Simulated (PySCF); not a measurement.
# Changing the system itself: GaAs (triplet), part 2 of 3

PySCF 2.14.0; each run moves one setting of the base script, with the edits that it forces. Earlier steps stand in the parts before.

### 4 Bond 2.545 Å

Edit 2 changes bond length: 2.737 Å → 2.545 Å.

Contents of input.py:

```python
from pyscf import gto, scf

mol = gto.M(
    atom='Ga 0 0 0; As 0 0 2.545',
    basis='6-31g',
    charge=0,
    spin=2,
    verbose=4,
)
mf = scf.UHF(mol)
mf = mf.density_fit(auxbasis='def2-universal-jkfit')
mf.kernel()
mf.analyze()
print('orbital energies (hartree):', [e[max(0, n-3):n+3].round(4) for e, n in zip(mf.mo_energy, mol.nelec)])
```

The run is started by

```console
$ OMP_NUM_THREADS=1 python input.py
```

What it wrote:

```text
[... 4 set-up lines left out, the same as in an earlier log ...]
[INPUT] num. electrons = 64
[INPUT] charge = 0
[... 5 set-up lines left out, the same as in an earlier log ...]
[INPUT]  2 As     0.000000000000   0.000000000000   2.545000000000 AA    0.000000000000   0.000000000000   4.809352987018 Bohr   0.0
[... 1 set-up line left out, the same as in an earlier log ...]
nuclear repulsion = 212.710525253894
[... 19 set-up lines left out, the same as in an earlier log ...]
number electrons alpha = 33  beta = 31
[... 3 set-up lines left out, the same as in an earlier log ...]
init E= -4155.20737416095
[... the frontier-level lines of each cycle are left out ...]

cycle= 1 E= -4156.71050892069  delta_E= -1.5  |g|= 0.196  |ddm|= 1.16
cycle= 2 E= -4156.74093261922  delta_E= -0.0304  |g|= 0.12  |ddm|= 0.581
cycle= 3 E= -4156.75043378113  delta_E= -0.0095  |g|= 0.026  |ddm|= 0.184
cycle= 4 E= -4156.75191505217  delta_E= -0.00148  |g|= 0.0132  |ddm|= 0.0909
cycle= 5 E= -4156.75255685882  delta_E= -0.000642  |g|= 0.00673  |ddm|= 0.0661
cycle= 6 E= -4156.75287136208  delta_E= -0.000315  |g|= 0.00508  |ddm|= 0.0384
cycle= 7 E= -4156.75304660297  delta_E= -0.000175  |g|= 0.00403  |ddm|= 0.0248
cycle= 8 E= -4156.75331485107  delta_E= -0.000268  |g|= 0.00302  |ddm|= 0.0485
cycle= 9 E= -4156.75353751641  delta_E= -0.000223  |g|= 0.00193  |ddm|= 0.0643
cycle= 10 E= -4156.75361712734  delta_E= -7.96e-05  |g|= 0.00113  |ddm|= 0.0426
cycle= 11 E= -4156.75364790009  delta_E= -3.08e-05  |g|= 0.000386  |ddm|= 0.0344
cycle= 12 E= -4156.75365109137  delta_E= -3.19e-06  |g|= 0.00017  |ddm|= 0.0116
cycle= 13 E= -4156.75365136069  delta_E= -2.69e-07  |g|= 0.000108  |ddm|= 0.00421
cycle= 14 E= -4156.75365138472  delta_E= -2.4e-08  |g|= 4.31e-05  |ddm|= 0.000578
cycle= 15 E= -4156.7536513919  delta_E= -7.18e-09  |g|= 1.67e-05  |ddm|= 0.000312
cycle= 16 E= -4156.7536513929  delta_E= -1.01e-09  |g|= 4.97e-06  |ddm|= 0.000141
cycle= 17 E= -4156.75365139305  delta_E= -1.49e-10  |g|= 2.3e-06  |ddm|= 5.29e-05
Extra cycle  E= -4156.75365139306  delta_E= -6.37e-12  |g|= 1.26e-06  |ddm|= 8.06e-06
converged SCF energy = -4156.75365139306  <S^2> = 2.1793404  2S+1 = 3.1172683
**** SCF Summaries ****
Total Energy =                       -4156.753651393059954
Nuclear Repulsion Energy =             212.710525253893934
One-electron Energy =                -6225.008819286876133
Two-electron Energy =                 1855.544642639921676
Two-electron Coulomb Energy =         2010.654637490217738
DFT Exchange-Correlation Energy =     -155.109994850296061
**** MO energy ****
                             alpha | beta                alpha | beta
MO #1   energy= -432.514059201419  | -432.509035374589  occ= 1 | 1
MO #2   energy= -378.808375315452  | -378.808212675752  occ= 1 | 1
MO #3   energy= -56.2677529029336  | -56.2652221168683  occ= 1 | 1
MO #4   energy= -50.1174529100409  | -50.1112449816033  occ= 1 | 1
MO #5   energy= -50.1172804063693  | -50.1110667723447  occ= 1 | 1
MO #6   energy= -50.1147660108305  | -50.1103660480885  occ= 1 | 1
MO #7   energy= -48.1837954289343  | -48.1838057848689  occ= 1 | 1
MO #8   energy= -42.5129466899057  | -42.5126405353951  occ= 1 | 1
MO #9   energy= -42.5127879126489  | -42.5126098492006  occ= 1 | 1
MO #10  energy= -42.5118559679317  | -42.5114127590951  occ= 1 | 1
MO #11  energy= -7.99038542675441  | -7.97931389606752  occ= 1 | 1
MO #12  energy= -6.40576587422661  | -6.40552493975355  occ= 1 | 1
MO #13  energy= -5.8490018593193   | -5.8327197961219   occ= 1 | 1
MO #14  energy= -5.84814772726008  | -5.82939664609064  occ= 1 | 1
MO #15  energy= -5.83869159864373  | -5.82879087760375  occ= 1 | 1
MO #16  energy= -4.49748385132945  | -4.49658533190743  occ= 1 | 1
MO #17  energy= -4.49691830420221  | -4.49578730532763  occ= 1 | 1
MO #18  energy= -4.49332254464049  | -4.49279695485453  occ= 1 | 1
MO #19  energy= -2.05675779464399  | -2.04725760591062  occ= 1 | 1
MO #20  energy= -2.0566491640865   | -2.04688797936597  occ= 1 | 1
MO #21  energy= -2.04979059665578  | -2.04269321659955  occ= 1 | 1
MO #22  energy= -2.0483506268214   | -2.04049693031223  occ= 1 | 1
MO #23  energy= -2.0465335232917   | -2.03960944637498  occ= 1 | 1
MO #24  energy= -1.18836845394701  | -1.18765950824889  occ= 1 | 1
MO #25  energy= -1.18791663240497  | -1.18720740068596  occ= 1 | 1
MO #26  energy= -1.18645045131639  | -1.18606094346814  occ= 1 | 1
MO #27  energy= -1.18508522748653  | -1.18429354815775  occ= 1 | 1
MO #28  energy= -1.18491246316104  | -1.18399114443944  occ= 1 | 1
MO #29  energy= -0.779981038871796 | -0.628482017666375 occ= 1 | 1
MO #30  energy= -0.47913019745821  | -0.411968047738114 occ= 1 | 1
MO #31  energy= -0.340623197321237 | -0.229774066460267 occ= 1 | 1
MO #32  energy= -0.325569761640359 | -0.0103302183573687 occ= 1 | 0
MO #33  energy= -0.309673212526139 | -0.009346721818918 occ= 1 | 0
MO #34  energy= 0.0178355483901416 | 0.0291590597361995 occ= 0 | 0
MO #35  energy= 0.0314965793478201 | 0.0789627422381511 occ= 0 | 0
MO #36  energy= 0.0856032939155114 | 0.11519897684714   occ= 0 | 0
MO #37  energy= 0.161118596375283  | 0.168139638056002  occ= 0 | 0
MO #38  energy= 0.241413222038516  | 0.238156839541875  occ= 0 | 0
MO #39  energy= 0.251332842608052  | 0.245400836130898  occ= 0 | 0
MO #40  energy= 0.252709664725164  | 0.293784010791666  occ= 0 | 0
MO #41  energy= 0.365999562000034  | 0.426705026787902  occ= 0 | 0
MO #42  energy= 0.401322371845287  | 0.456899680609885  occ= 0 | 0
MO #43  energy= 0.422711935918509  | 0.469683879545841  occ= 0 | 0
MO #44  energy= 0.490650669827111  | 0.525856397489646  occ= 0 | 0
MO #45  energy= 2.84087265586774   | 2.8407291501541    occ= 0 | 0
MO #46  energy= 2.84384153787376   | 2.84074282505801   occ= 0 | 0
MO #47  energy= 2.84426891983381   | 2.84840208905182   occ= 0 | 0
MO #48  energy= 2.84673057688032   | 2.84963372043974   occ= 0 | 0
MO #49  energy= 2.86593404716598   | 2.87413244916625   occ= 0 | 0
MO #50  energy= 3.64458433583697   | 3.68743923481357   occ= 0 | 0
MO #51  energy= 3.65352382438936   | 3.68876510275737   occ= 0 | 0
MO #52  energy= 3.65740243825509   | 3.69267786504693   occ= 0 | 0
MO #53  energy= 3.6579253184514    | 3.69275352048728   occ= 0 | 0
MO #54  energy= 3.67010334854722   | 3.70196212415946   occ= 0 | 0

To work with the spin densities directly, `use mulliken_meta_spin()` only printing them here.

 ** Mulliken spin pop alpha/beta on meta-lowdin orthogonal AOs **
 ** Mulliken Spin Density (per AO)  **
spin_pop of  0 Ga 1s       -0.00000
spin_pop of  0 Ga 2s        0.00000
spin_pop of  0 Ga 3s        0.00011
spin_pop of  0 Ga 4s        0.00584
spin_pop of  0 Ga 5s        0.00468
spin_pop of  0 Ga 2px      -0.00000
spin_pop of  0 Ga 2py      -0.00000
spin_pop of  0 Ga 2pz       0.00000
spin_pop of  0 Ga 3px       0.00000
spin_pop of  0 Ga 3py      -0.00001
spin_pop of  0 Ga 3pz       0.00002
spin_pop of  0 Ga 4px       0.00341
spin_pop of  0 Ga 4py      -0.23698
spin_pop of  0 Ga 4pz       0.32688
spin_pop of  0 Ga 5px      -0.00048
spin_pop of  0 Ga 5py      -0.00269
spin_pop of  0 Ga 5pz       0.00245
spin_pop of  0 Ga 3dxy     -0.00001
spin_pop of  0 Ga 3dyz      0.00002
spin_pop of  0 Ga 3dz^2    -0.00009
spin_pop of  0 Ga 3dxz      0.00008
spin_pop of  0 Ga 3dx2-y2   -0.00001
spin_pop of  0 Ga 4dxy      0.00001
spin_pop of  0 Ga 4dyz     -0.00002
spin_pop of  0 Ga 4dz^2     0.00006
spin_pop of  0 Ga 4dxz      0.00000
spin_pop of  0 Ga 4dx2-y2    0.00001
spin_pop of  1 As 1s       -0.00000
spin_pop of  1 As 2s       -0.00000
spin_pop of  1 As 3s        0.00003
spin_pop of  1 As 4s        0.00404
spin_pop of  1 As 5s        0.00012
spin_pop of  1 As 2px       0.00000
spin_pop of  1 As 2py       0.00000
spin_pop of  1 As 2pz       0.00000
spin_pop of  1 As 3px       0.00003
spin_pop of  1 As 3py       0.00001
spin_pop of  1 As 3pz       0.00003
spin_pop of  1 As 4px       0.84118
spin_pop of  1 As 4py       0.39875
spin_pop of  1 As 4pz       0.65442
spin_pop of  1 As 5px      -0.00050
spin_pop of  1 As 5py      -0.00278
spin_pop of  1 As 5pz       0.00146
spin_pop of  1 As 3dxy      0.00003
spin_pop of  1 As 3dyz      0.00001
spin_pop of  1 As 3dz^2    -0.00006
spin_pop of  1 As 3dxz      0.00002
spin_pop of  1 As 3dx2-y2    0.00003
spin_pop of  1 As 4dxy     -0.00003
spin_pop of  1 As 4dyz     -0.00004
spin_pop of  1 As 4dz^2    -0.00001
spin_pop of  1 As 4dxz     -0.00003
spin_pop of  1 As 4dx2-y2   -0.00003
 ** Mulliken Spin Density (per atom)  **
spin density of  0 Ga =      0.10330
spin density of  1 As =      1.89670
 ** Mulliken pop alpha/beta on meta-lowdin orthogonal AOs **
 ** Mulliken pop       alpha | beta **
pop of  0 Ga 1s        1.00000 | 1.00000
pop of  0 Ga 2s        0.99999 | 0.99999
pop of  0 Ga 3s        0.99971 | 0.99960
pop of  0 Ga 4s        0.89496 | 0.88912
pop of  0 Ga 5s        0.00565 | 0.00097
pop of  0 Ga 2px       1.00000 | 1.00000
pop of  0 Ga 2py       1.00000 | 1.00000
pop of  0 Ga 2pz       1.00000 | 1.00000
pop of  0 Ga 3px       0.99996 | 0.99996
pop of  0 Ga 3py       0.99996 | 0.99997
pop of  0 Ga 3pz       0.99998 | 0.99996
pop of  0 Ga 4px       0.05963 | 0.05622
pop of  0 Ga 4py       0.06621 | 0.30318
pop of  0 Ga 4pz       0.40744 | 0.08056
pop of  0 Ga 5px       0.00005 | 0.00053
pop of  0 Ga 5py       0.00002 | 0.00271
pop of  0 Ga 5pz       0.00391 | 0.00147
pop of  0 Ga 3dxy      0.99994 | 0.99995
pop of  0 Ga 3dyz      0.99986 | 0.99984
pop of  0 Ga 3dz^2     0.99906 | 0.99915
pop of  0 Ga 3dxz      0.99987 | 0.99979
pop of  0 Ga 3dx2-y2    0.99994 | 0.99995
pop of  0 Ga 4dxy      0.00006 | 0.00005
pop of  0 Ga 4dyz      0.00008 | 0.00010
pop of  0 Ga 4dz^2     0.00015 | 0.00009
pop of  0 Ga 4dxz      0.00007 | 0.00006
pop of  0 Ga 4dx2-y2    0.00006 | 0.00005
pop of  1 As 1s        1.00000 | 1.00000
pop of  1 As 2s        0.99999 | 0.99999
pop of  1 As 3s        0.99993 | 0.99989
pop of  1 As 4s        0.92359 | 0.91955
pop of  1 As 5s        0.00188 | 0.00175
pop of  1 As 2px       1.00000 | 1.00000
pop of  1 As 2py       1.00000 | 1.00000
pop of  1 As 2pz       1.00000 | 1.00000
pop of  1 As 3px       0.99999 | 0.99996
pop of  1 As 3py       0.99999 | 0.99998
pop of  1 As 3pz       0.99998 | 0.99995
pop of  1 As 4px       0.94038 | 0.09920
pop of  1 As 4py       0.93373 | 0.53498
pop of  1 As 4pz       0.76189 | 0.10747
pop of  1 As 5px       0.00009 | 0.00059
pop of  1 As 5py       0.00018 | 0.00296
pop of  1 As 5pz       0.00209 | 0.00062
pop of  1 As 3dxy      0.99996 | 0.99994
pop of  1 As 3dyz      0.99994 | 0.99993
pop of  1 As 3dz^2     0.99972 | 0.99978
pop of  1 As 3dxz      0.99995 | 0.99993
pop of  1 As 3dx2-y2    0.99996 | 0.99994
pop of  1 As 4dxy      0.00004 | 0.00007
pop of  1 As 4dyz      0.00003 | 0.00007
pop of  1 As 4dz^2     0.00007 | 0.00008
pop of  1 As 4dxz      0.00003 | 0.00005
pop of  1 As 4dx2-y2    0.00004 | 0.00007
In total            33.00000 | 31.00000
 ** Mulliken atomic charges   ( Nelec_alpha | Nelec_beta ) **
charge of  0Ga =      0.23018  (    15.43656     15.33326 )
charge of  1As =     -0.23018  (    17.56344     15.66674 )
Dipole moment(X, Y, Z, Debye):  0.00000, -0.00000, -3.04326
orbital energies (hartree): [array([-0.3406, -0.3256, -0.3097,  0.0178,  0.0315,  0.0856]), array([-0.6285, -0.412 , -0.2298, -0.0103, -0.0093,  0.0292])]
```

It took 1.1 s on 1 thread of Intel Xeon 6975P-C, shared host.

This run: E(SCF) = -4156.753651 Eh (-0.0652 eV from the base), ⟨S²⟩ = 2.179, μ = 3.04 D.

[end of part 2 of 3]
